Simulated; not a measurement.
# AuCl: the cost of one run

Computed with an electronic-structure code (DFT PBE, scalar-relativistic, plane waves, PAW, unless a step's input says otherwise).

## (1) Starting point

The structure is tetragonal, space group I4/mmm (No. 139). Conventional cell: a = 4.735 Å, b = 4.735 Å, c = 4.879 Å, α = 90.00°, β = 90.00°, γ = 90.00°. Au (site symmetry 4/mmm) has 2 Cl at 2.44 Å as nearest neighbours. Around Cl (site symmetry 4/mmm) lie 2 Au at 2.44 Å.

As a file:

```
Au Cl
1.0
    -2.36767    2.36767    2.43962
     2.36767   -2.36767    2.43962
     2.36767    2.36767   -2.43962
Au Cl
1 1
Direct
  0.00000 0.00000 0.00000
  0.50000 0.50000 0.00000
```

The cell is invented: random cell by space group and Wyckoff sites (I4/mmm, No. 139). Lengths come from tabulated atomic sizes and are only a guess.

## (2) The guess as it stands, on a coarse mesh

File input.yaml:

```yaml
crystal:
  lattice:
    - [-2.3676727, 2.3676727, 2.43962075]
    - [2.3676727, -2.3676727, 2.43962075]
    - [2.3676727, 2.3676727, -2.43962075]
  atoms:
    - { symbol: Au, position: [0.0, 0.0, 0.0] }
    - { symbol: Cl, position: [0.5, 0.5, 0.0] }
basis:
  ecutwfc: 420
kpoints:
  mp_grid: { grid: [6, 6, 6] }
hamiltonian:
  xc: pbe
scf:
  occupations: { method: gaussian, width: 0.1 }
  lower_state_search: "off"
output:
  forces: true
  stress: true
  eigenvalues: true
```

On the command line:

```bash
dft run input.yaml --threads 1 --pin off --max-ram 2560MiB --backend cpu --events-out ev --progress --plain --runs-dir out
```

**Question.** How long does this run take on 1 thread of Arm Neoverse V1, shared host, and how much memory does it need?

About 1.7 s, with a peak of 0.3 GiB.
